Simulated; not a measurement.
**OP (Phosphorus monoxide) at UCAM-B3LYP/STO-3G**

Aim: the electronic atomisation energy of OP (Phosphorus monoxide) at UCAM-B3LYP/STO-3G, from 3 runs. 

The results are computed with an electronic-structure code.

## 1. Starting point

OP: 2 atoms, total charge 0, spin state doublet. As SMILES, `O=[P]`. The shape is that of a PBE0-D4/def2-TZVP optimisation.

Bond lengths: O1–P2 1.474 Å.

## 2. A single-point energy at UCAM-B3LYP/STO-3G

Input file run.yaml:

```yaml
crystal:
  periodic: [false, false, false]
  atoms:
    - {symbol: O, position_ang: [0.000000, -0.000000, -0.009450]}
    - {symbol: P, position_ang: [-0.000000, 0.000000, 1.464540]}
basis:
  gaussian:
    orbitals: STO-3G
magnetization:
  spin_polarized: true
  initial_magnetization: 1
hamiltonian:
  xc: {name: CAM-B3LYP}
accuracy: high
```

Launch:

```sh
$ dft run run.yaml --threads 1 --pin off --max-ram 3480MiB --events-out events.jsonl --progress --plain --runs-dir runs
```

What it wrote:

```text
Warning: RAYON_NUM_THREADS=1 ignored (pool sized by the plan → 1); use --threads N
Functional definition: CAM-B3LYP
  name "CAM-B3LYP"
  parameter alpha = 0.19
  parameter beta = 0.46
  parameter omega = 0.33/bohr
  parameter ac = 0.81
  exchange = (1 - alpha - beta)*b88_x + beta*b88_x_sr(omega) + alpha*exact_x + beta*exact_x_lr(omega)
  correlation = (1 - ac)*vwn5_c + ac*lyp_c
224 factors; integrals over basis functions are off by at most 1.2e-8 eV
100 factors; integrals over basis functions are off by at most 6.2e-10 eV
mean field evaluation 1: about -11195.5950 eV, gradient 1.9e1 eV
mean field evaluation 2: about -11185.1086 eV, gradient 4.9e1 eV
mean field evaluation 4: about -11198.5150 eV, gradient 3.3e-1 eV
mean field evaluation 8: about -11198.5128 eV, gradient 3.5e-2 eV
mean field evaluation 16: about -11198.5129 eV, gradient 2.3e-6 eV
mean field -11198.51290788 eV, -411.5377587401 hartree, gradient 5.4e-8 eV, S^2 0.750327; 0 other end points of the search recorded, 0 dependent functions left out
reference -11198.51291630 eV, -411.5377590493 hartree; 12, 11 occupied and 2, 3 virtual orbitals, 224 factors
Total energy: -11198.51291630 eV, -411.5377590493 hartree
```

Wall time 0.75 s (1 thread of Intel Xeon Platinum 8488C (Sapphire Rapids), shared host); peak memory 0.12 GiB.

## 3. The O atom at the same level

Input file molecule.yaml:

```yaml
crystal:
  periodic: [false, false, false]
  atoms:
    - {symbol: O, position_ang: [0.000000, 0.000000, 0.000000]}
basis:
  gaussian:
    orbitals: STO-3G
magnetization:
  spin_polarized: true
  initial_magnetization: 2
hamiltonian:
  xc: {name: CAM-B3LYP}
accuracy: high
```

Run the same way, it converges to -74.00745 Eh (log not shown).

## 4. The P atom, same level

Input file molecule.yaml:

```yaml
crystal:
  periodic: [false, false, false]
  atoms:
    - {symbol: P, position_ang: [0.000000, 0.000000, 0.000000]}
basis:
  gaussian: {orbitals: STO-3G}
magnetization: {spin_polarized: true, initial_magnetization: 3}
hamiltonian: {xc: {name: CAM-B3LYP}}
accuracy: high
total_charge: 0
```

Launch:

```sh
$ dft run molecule.yaml --threads 1 --pin off --max-ram 3480MiB --events-out events.jsonl --progress --plain --runs-dir runs
```

What it wrote, shortened:

```text
Warning: RAYON_NUM_THREADS=1 ignored (pool sized by the plan → 1); use --threads N
[... 8 set-up lines as earlier in the session ...]
42 factors; integrals over basis functions are off by at most 1.9e-9 eV
29 factors; integrals over basis functions are off by at most 3.9e-10 eV
mean field evaluation 1: about -9179.6114 eV, gradient 2.5e-1 eV
mean field evaluation 2: about -9179.6116 eV, gradient 2.2e-3 eV
mean field evaluation 4: about -9179.6119 eV, gradient 3.8e-6 eV
mean field evaluation 8: about -9179.6119 eV, gradient 1.1e-8 eV
mean field -9179.61194305 eV, -337.3445167427 hartree, gradient 1.1e-8 eV, S^2 3.750000; 0 other end points of the search recorded, 0 dependent functions left out
reference -9179.61195082 eV, -337.3445170281 hartree; 9, 6 occupied and 0, 3 virtual orbitals, 42 factors
Total energy: -9179.61195082 eV, -337.3445170281 hartree
```

Wall time 0.28 s (1 thread of Intel Xeon Platinum 8488C (Sapphire Rapids), shared host).

## 5. Outcome

Level: UCAM-B3LYP/STO-3G.

| quantity | value |
| --- | --- |
| molecule: total energy | -411.53776 Eh |
| molecule: ⟨S²⟩ | 0.750 |
| O atom: total energy | -74.00745 Eh |
| O atom: ⟨S²⟩ | 2.000 |
| P atom: total energy | -337.34452 Eh |
| P atom: ⟨S²⟩ | 3.750 |
| electronic atomisation energy | 5.056 eV |

In words: Taking the molecule apart into free atoms costs 5.06 eV (488 kJ/mol), before zero-point energy and without spin-orbit coupling.
